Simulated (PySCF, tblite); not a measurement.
**C₅H₁₂BBrSi: geometry, infrared bands and NMR shifts**

Aim: predict the infrared bands and NMR shifts of C₅H₁₂BBrSi (`C[C@@H](Br)[Si@H]1CBCC1`).

Computed with tblite 0.8.0 and PySCF 2.14.0, with density-fitted response routines of our own, on a single molecule in the gas phase. Atoms count from 0, in the outputs and in this text.

## Step 1: The molecule as given

20 atoms, charge 0, multiplicity 1; geometry from: force field or distance geometry start.

Bonds of the start (Å): C0–C1 1.52, C1–Br2 1.92, C1–Si3 1.88, Si3–C4 1.87, C4–B5 1.58, B5–C6 1.60, C6–C7 1.52, C7–Si3 1.86, C0–H8 1.11, C0–H9 1.12, C0–H10 1.11, C1–H11 1.12, Si3–H12 1.47, C4–H13 1.10, C4–H14 1.10, B5–H15 1.19, C6–H16 1.11, C6–H17 1.10, C7–H18 1.11, C7–H19 1.11.

## Step 2: Relaxing the molecule with GFN2-xTB

Job settings and geometry (Å):

```
{"job": {"kind": "relax", "xc": "GFN2-xTB", "basis": "xTB"}, "charge": 0, "multiplicity": 1}
C     -2.798500    -0.603800     0.056600
C     -1.605700    -0.444500    -0.871600
Br    -2.118000     0.433200    -2.499300
Si    -0.252100     0.559900    -0.039400
C      0.443400    -0.328800     1.446800
B      1.998800    -0.234700     1.186500
C      2.483300     0.476800    -0.164000
C      1.285000     0.651500    -1.084100
H     -3.221900     0.391000     0.319600
H     -3.597300    -1.199000    -0.447000
H     -2.520000    -1.131800     0.988500
H     -1.200900    -1.455900    -1.110100
H     -0.714600     1.900500     0.350100
H      0.166000     0.195200     2.373000
H      0.118700    -1.379500     1.463200
H      2.775500    -0.572000     2.026100
H      3.260700    -0.143500    -0.651400
H      2.916500     1.457900     0.094300
H      1.248200    -0.180200    -1.820200
H      1.327900     1.618400    -1.620800
```

Command:

```
$ OMP_NUM_THREADS=1 python probes_run.py task.json out
```

One launch serves the whole session: the jobs run in the order shown.

The program printed:

```text
step      E/eV     max force
  0    -648.52647    1.334
  1    -648.65085    0.697
  2    -648.71756    0.442
  3    -648.74763    0.395
  4    -648.77211    0.400
  5    -648.78516    0.297
  6    -648.79462    0.200
  7    -648.80071    0.160
  8    -648.80634    0.220
  9    -648.81108    0.193
 10    -648.81457    0.124
 11    -648.81733    0.105
 12    -648.81987    0.128
 13    -648.82191    0.127
 14    -648.82340    0.088
 15    -648.82454    0.071
 16    -648.82554    0.098
 17    -648.82651    0.110
 18    -648.82736    0.092
 19    -648.82806    0.077
 20    -648.82863    0.060
 21    -648.82907    0.051
 22    -648.82940    0.048
 23    -648.82974    0.055
 24    -648.83018    0.082
 25    -648.83077    0.089
 26    -648.83143    0.078
 27    -648.83204    0.054
 28    -648.83254    0.052
 29    -648.83301    0.058
 30    -648.83347    0.074
 31    -648.83388    0.062
 32    -648.83427    0.048
 33    -648.83474    0.055
 34    -648.83532    0.065
 35    -648.83599    0.069
 36    -648.83667    0.068
 37    -648.83735    0.078
 38    -648.83809    0.067
 39    -648.83883    0.071
 40    -648.83944    0.057
 41    -648.83994    0.058
 42    -648.84046    0.062
 43    -648.84108    0.064
 44    -648.84172    0.074
 45    -648.84220    0.049
 46    -648.84250    0.036
 47    -648.84277    0.039
 48    -648.84306    0.039
 49    -648.84336    0.035
 50    -648.84363    0.036
 51    -648.84386    0.033
 52    -648.84407    0.036
 53    -648.84427    0.033
 54    -648.84441    0.022
 55    -648.84452    0.028
 56    -648.84460    0.023
 57    -648.84469    0.025
 58    -648.84481    0.023
 59    -648.84491    0.023
 60    -648.84502    0.018
 61    -648.84510    0.018
 62    -648.84518    0.019
 63    -648.84526    0.020
 64    -648.84534    0.016
 65    -648.84542    0.017
 66    -648.84550    0.018
 67    -648.84558    0.021
 68    -648.84565    0.020
 69    -648.84572    0.016
 70    -648.84579    0.016
 71    -648.84585    0.017
 72    -648.84590    0.017
 73    -648.84596    0.019
 74    -648.84602    0.020
 75    -648.84611    0.026
 76    -648.84623    0.039
 77    -648.84636    0.035
 78    -648.84644    0.017
 79    -648.84650    0.015
 80    -648.84656    0.021
 81    -648.84665    0.034
 82    -648.84676    0.034
 83    -648.84686    0.022
 84    -648.84694    0.024
 85    -648.84704    0.031
 86    -648.84715    0.041
 87    -648.84726    0.036
 88    -648.84737    0.025
 89    -648.84748    0.026
 90    -648.84763    0.031
 91    -648.84780    0.042
 92    -648.84797    0.034
 93    -648.84811    0.026
 94    -648.84826    0.026
 95    -648.84843    0.034
 96    -648.84858    0.040
 97    -648.84872    0.031
 98    -648.84883    0.024
 99    -648.84894    0.025
100    -648.84903    0.034
101    -648.84911    0.022
102    -648.84918    0.016
103    -648.84923    0.013
104    -648.84927    0.016
105    -648.84934    0.016
106    -648.84941    0.018
107    -648.84948    0.020
108    -648.84957    0.021
109    -648.84965    0.017
110    -648.84971    0.016
111    -648.84977    0.018
112    -648.84984    0.020
113    -648.84994    0.022
114    -648.85006    0.026
115    -648.85018    0.026
116    -648.85030    0.028
117    -648.85042    0.032
118    -648.85055    0.029
119    -648.85065    0.022
120    -648.85070    0.025
121    -648.85073    0.018
122    -648.85076    0.013
123    -648.85080    0.011
124    -648.85082    0.010
```

The steps of the relaxation: (not every step is listed)

```tsv
step	energy from step 0 (eV)	largest force (eV/Å)
0	0.0000	1.3336
1	-0.1244	0.6972
2	-0.1911	0.4418
3	-0.2212	0.3952
4	-0.2456	0.4004
5	-0.2587	0.2969
6	-0.2681	0.1999
7	-0.2742	0.1598
8	-0.2799	0.2197
19	-0.3016	0.0774
30	-0.3070	0.0736
41	-0.3135	0.0579
52	-0.3176	0.0363
63	-0.3188	0.0201
74	-0.3195	0.0202
85	-0.3206	0.0307
96	-0.3221	0.0398
107	-0.3230	0.0197
118	-0.3241	0.0289
119	-0.3242	0.0216
120	-0.3242	0.0247
121	-0.3243	0.0181
122	-0.3243	0.0128
123	-0.3243	0.0112
124	-0.3243	0.0102
```

Close pairs (by a distance rule), those that changed most:

```tsv
bond	before (Å)	after (Å)	change (Å)
C1–Br2	1.919	1.976	+0.057
Si3–C7	1.861	1.898	+0.038
Si3–C4	1.866	1.903	+0.037
C1–Si3	1.880	1.913	+0.033
B5–C6	1.602	1.572	-0.029
C0–H9	1.116	1.090	-0.026
C1–H11	1.115	1.090	-0.025
C0–H8	1.113	1.088	-0.024
```

The end geometry stands in the next job.

## Step 3: Infrared spectrum with GFN2-xTB

Job settings and geometry (Å):

```
{"job": {"kind": "ir", "xc": "GFN2-xTB", "basis": "xTB"}, "charge": 0, "multiplicity": 1}
C     -2.904754    -0.554998     0.069717
C     -1.713094    -0.418955    -0.851187
Br    -2.233141     0.640801    -2.435672
Si    -0.232747     0.505558    -0.068475
C      0.547353    -0.408395     1.406699
B      2.088471    -0.117102     1.272189
C      2.491061     0.541348    -0.097737
C      1.345541     0.476810    -1.122944
H     -3.234300     0.421665     0.418972
H     -3.743384    -1.041749    -0.427702
H     -2.621444    -1.151209     0.935799
H     -1.439186    -1.390678    -1.262319
H     -0.691484     1.864135     0.264954
H      0.138100    -0.149316     2.381330
H      0.390441    -1.485728     1.313613
H      2.861569    -0.313602     2.128849
H      3.425302     0.180948    -0.534276
H      2.679682     1.595015     0.140845
H      1.415463    -0.460936    -1.678645
H      1.425401     1.277069    -1.857046
```

The program printed:

```text
mode    cm-1     km/mol
  1      34.5      2.08
  2      59.7      2.93
  3      73.6      0.70
  4     128.5      1.36
  5     160.8      0.99
  6     193.4      5.19
  7     230.9      0.20
  8     244.6      0.11
  9     306.5      6.50
 10     373.2      4.30
 11     478.7      0.81
 12     522.1      5.98
 13     535.7     10.45
 14     587.2     71.30
 15     624.0      5.17
 16     674.1     77.87
 17     687.9     35.59
 18     733.8    143.70
 19     771.0    146.79
 20     785.6     68.55
 21     798.7    106.76
 22     841.1      6.69
 23     896.1      6.31
 24     946.2     27.31
 25     991.2      6.79
 26    1032.9     18.54
 27    1041.8     19.89
 28    1046.8     18.82
 29    1101.2      6.37
 30    1130.6    187.54
 31    1159.5     32.87
 32    1166.6     55.41
 33    1170.0      0.49
 34    1246.0      2.67
 35    1261.5     13.86
 36    1291.0      8.44
 37    1416.2     11.97
 38    1435.5     12.23
 39    1455.9      8.67
 40    1478.7      5.80
 41    1489.6      5.69
 42    1501.5      3.19
 43    2209.0    262.75
 44    2637.5    186.13
 45    2919.2     21.00
 46    2951.6     10.60
 47    2960.0     24.69
 48    2964.1     40.67
 49    2972.6     44.28
 50    3000.8     21.93
 51    3005.1     19.19
 52    3008.7     33.16
 53    3017.3     21.74
 54    3030.9     16.20
```

Which atoms move in the most intense modes:

```tsv
cm⁻¹	km/mol	atoms
587	71.3	H12 75 %
674	77.9	H12 32 %, C4 20 %, C1 12 %
734	143.7	C7 23 %, H18 20 %, Si3 13 %
771	146.8	Si3 37 %, C4 27 %
799	106.8	C7 27 %, Si3 18 %, H19 12 %
1131	187.5	B5 32 %, C4 19 %, C6 13 %, C7 11 %
2209	262.8	H12 97 %
2638	186.1	H15 92 %
```

## Step 4: Shielding tensors: PBE0/pcSseg-1

Settings changed since step 3:

```diff
@@ -1,2 +1,2 @@
-{"job": {"kind": "ir", "xc": "GFN2-xTB", "basis": "xTB"}, "charge": 0, "multiplicity": 1}
+{"job": {"kind": "nmr", "xc": "PBE0", "basis": "pcSseg-1"}, "charge": 0, "multiplicity": 1}
 C     -2.904754    -0.554998     0.069717
```

With the program's defaults for keys left out, this is: GIAO PBE0/pcSseg-1 NMR shielding, non-relativistic, gas phase.

The program printed:

```text
coarse grid: 74488 points
cycle   1  E = -3085.1790820809  dE = -5.443e-01  |g| = 8.377e-01  |ddm| = 4.004e+00
cycle   2  E = -3085.1617864129  dE =  1.730e-02  |g| = 6.608e-01  |ddm| = 9.528e-01
cycle   3  E = -3085.2469916914  dE = -8.521e-02  |g| = 1.710e-01  |ddm| = 7.014e-01
cycle   4  E = -3085.2545598393  dE = -7.568e-03  |g| = 2.768e-02  |ddm| = 1.890e-01
cycle   5  E = -3085.2546872062  dE = -1.274e-04  |g| = 8.681e-03  |ddm| = 2.889e-02
cycle   6  E = -3085.2547056893  dE = -1.848e-05  |g| = 2.447e-03  |ddm| = 1.046e-02
cycle   7  E = -3085.2547072676  dE = -1.578e-06  |g| = 8.719e-04  |ddm| = 3.563e-03
final grid: 156712 points
cycle   8  E = -3085.2546887533  dE =  8.120e-08  |g| = 1.176e-03  |ddm| = 3.176e-03
cycle   9  E = -3085.2546883465  dE =  4.068e-07  |g| = 1.720e-03  |ddm| = 2.829e-03
cycle  10  E = -3085.2546890999  dE = -7.534e-07  |g| = 1.507e-04  |ddm| = 1.684e-03
cycle  11  E = -3085.2546891058  dE = -5.817e-09  |g| = 1.004e-05  |ddm| = 1.421e-04
cycle  12  E = -3085.2546891058  dE = -2.638e-11  |g| = 3.841e-06  |ddm| = 1.504e-05
converged SCF energy = -3085.2546891058

GIAO shielding tensors (ppm)
atom      isotropic    diamagn.    paramagn.     s11        s22        s33       span
  0 C      161.523     246.266     -84.743    141.072    157.917    185.580     44.508
  1 C      141.196     251.428    -110.232    108.823    138.336    176.429     67.606
  2 Br    2212.041    3123.122    -911.081   1674.437   1979.466   2982.221   1307.784
  3 Si     335.989     880.846    -544.857    269.660    353.535    384.771    115.111
  4 C      170.299     258.050     -87.751    144.326    176.187    190.386     46.060
  5 B        5.985     189.563    -183.579    -68.151    -26.148    112.253    180.404
  6 C      153.890     252.596     -98.706    134.782    158.632    168.257     33.474
  7 C      174.126     253.890     -79.764    156.266    177.245    188.867     32.601
  8 H       30.070      29.288       0.782     26.857     27.942     35.410      8.553
  9 H       29.646      28.150       1.496     24.552     27.718     36.669     12.116
 10 H       30.108      30.039       0.069     24.051     28.643     37.630     13.579
 11 H       28.302      32.335      -4.033     23.862     26.942     34.101     10.238
 12 H       27.319      30.214      -2.895     24.275     26.653     31.029      6.754
 13 H       30.558      31.119      -0.562     25.716     28.759     37.197     11.481
 14 H       31.684      32.279      -0.596     26.250     30.219     38.582     12.332
 15 H       23.384      28.925      -5.541     18.824     25.395     25.931      7.107
 16 H       29.237      28.732       0.505     23.536     27.902     36.273     12.737
 17 H       30.772      29.421       1.351     24.987     29.159     38.171     13.184
 18 H       30.884      32.908      -2.024     25.357     30.972     36.323     10.966
 19 H       30.186      31.262      -1.076     24.063     30.273     36.222     12.159
```

Wall time 62 s (1 thread of Arm Neoverse V1, shared host); peak memory 1.1 GiB.

Shifts follow as δ = σ(reference) − σ, with reference shieldings (ppm) from runs at the same level and on the same kind of geometry: 1H TMS 31.72, 13C TMS 186.9, 29Si TMS 349.2, 11B BF3·OEt2 100.1, 79Br HBr 2622. The references are single molecules in the gas phase. Atoms listed in one row are averaged.

```tsv
atoms	environment	σ (ppm)	δ (ppm)	δ scaled to CDCl3
C1	sp3 CH bonded to Br and Si	141.2	45.7	27.9
C6	sp3 CH2 bonded to B	153.9	33.0	30.3
C0	methyl carbon	161.5	25.4	22.9
C4	sp3 CH2 bonded to B and Si	170.3	16.6	14.3
C7	sp3 CH2 bonded to Si	174.1	12.8	10.6
H15	hydrogen on a boron bonded to 2 C, in a 5-membered ring	23.38	8.33	–
H12	hydrogen on a silicon bonded to 3 C, in a 5-membered ring	27.32	4.40	–
H11	hydrogen on an sp3 CH bonded to Br and Si	28.30	3.42	3.33
H16	hydrogen on an sp3 CH2 bonded to B	29.24	2.48	2.44
H8, H9, H10	hydrogen on a methyl carbon	29.94	1.78	1.78
H19	hydrogen on an sp3 CH2 bonded to Si	30.19	1.53	1.55
H13	hydrogen on an sp3 CH2 bonded to B and Si	30.56	1.16	1.20
H17	hydrogen on an sp3 CH2 bonded to B	30.77	0.94	1.00
H18	hydrogen on an sp3 CH2 bonded to Si	30.88	0.83	0.89
H14	hydrogen on an sp3 CH2 bonded to B and Si	31.68	0.03	0.14
Br2	bromine bonded to C	2212	410	–
Si3	silicon bonded to 3 C, H, in a 5-membered ring	336.0	13.2	–
B5	boron bonded to 2 C, H, in a 5-membered ring	6.0	94.1	–
```

The scaled column applies a straight-line fit of computed shieldings to shifts measured in CDCl3, with any fitted terms for Cl, Br or S neighbours (root-mean-square error 0.16 ppm for H, 1.9 ppm for C).

Charges from the same density, by scheme (e):

```tsv
atoms	Mulliken	IAO	Hirshfeld	ESP fit
C0	-0.20	-0.41	-0.13	-0.23
C1	-0.55	-0.39	-0.09	-0.39
Br2	-0.17	-0.09	-0.05	-0.12
Si3	0.87	0.90	0.35	0.47
C4	-0.78	-0.70	-0.24	-0.20
B5	0.39	0.20	0.18	0.21
C6	-0.48	-0.41	-0.14	0.10
C7	-0.50	-0.54	-0.17	-0.35
```

Mayer bond orders: C0–C1 1.02, C1–Br2 0.99, C1–Si3 0.80, Si3–C4 0.92, C4–B5 0.99, B5–C6 1.00, C6–C7 1.03, C7–Si3 0.94.

Ring of atoms Si3, C4, B5, C6, C7: NICS(0) 1.2, NICS(1) -2.6, NICS(1)zz -0.8 ppm (means of both faces).

## Step 5: Summary of results

```
                                                              quantity                                                           value
                             strongest single infrared mode (GFN2-xTB)                                           2209 cm⁻¹, 263 km/mol
                                          zero-point energy (GFN2-xTB)                                                   98.3 kcal/mol
                                13C shifts against TMS (PBE0/pcSseg-1)                                45.7, 33.0, 25.4, 16.6, 12.8 ppm
1H shifts against TMS (PBE0/pcSseg-1, means over atoms taken as alike)  8.33, 4.40, 3.42, 2.48, 1.78, 1.53, 1.16, 0.94, 0.83, 0.03 ppm
                               79Br shifts against HBr (PBE0/pcSseg-1)                                                         410 ppm
                               29Si shifts against TMS (PBE0/pcSseg-1)                                                        13.2 ppm
                           11B shifts against BF3·OEt2 (PBE0/pcSseg-1)                                                        94.1 ppm
```

What this shows: Over 124 steps the energy fell by 0.324 eV; of the close pairs, C1–Br2 changed most, 1.919 to 1.976 Å. No mode is imaginary among the 54: a minimum at this level. The strongest single mode, at 2209 cm⁻¹, moves mainly H12. Unscaled tight-binding wavenumbers are off by several per cent, some by more. Its intensities can rank the bands wrongly. C1 stands next to heavy halogen, whose spin-orbit shielding this run leaves out, so the computed shift lies too far downfield, most of all for carbon beside Br or I. At PBE0/pcSseg-1: The widest tensor belongs to Br2: span 1308 ppm, with a paramagnetic part of -911 ppm. Spin-orbit coupling is left out, which matters for shieldings and couplings at and beside the heavy atoms.
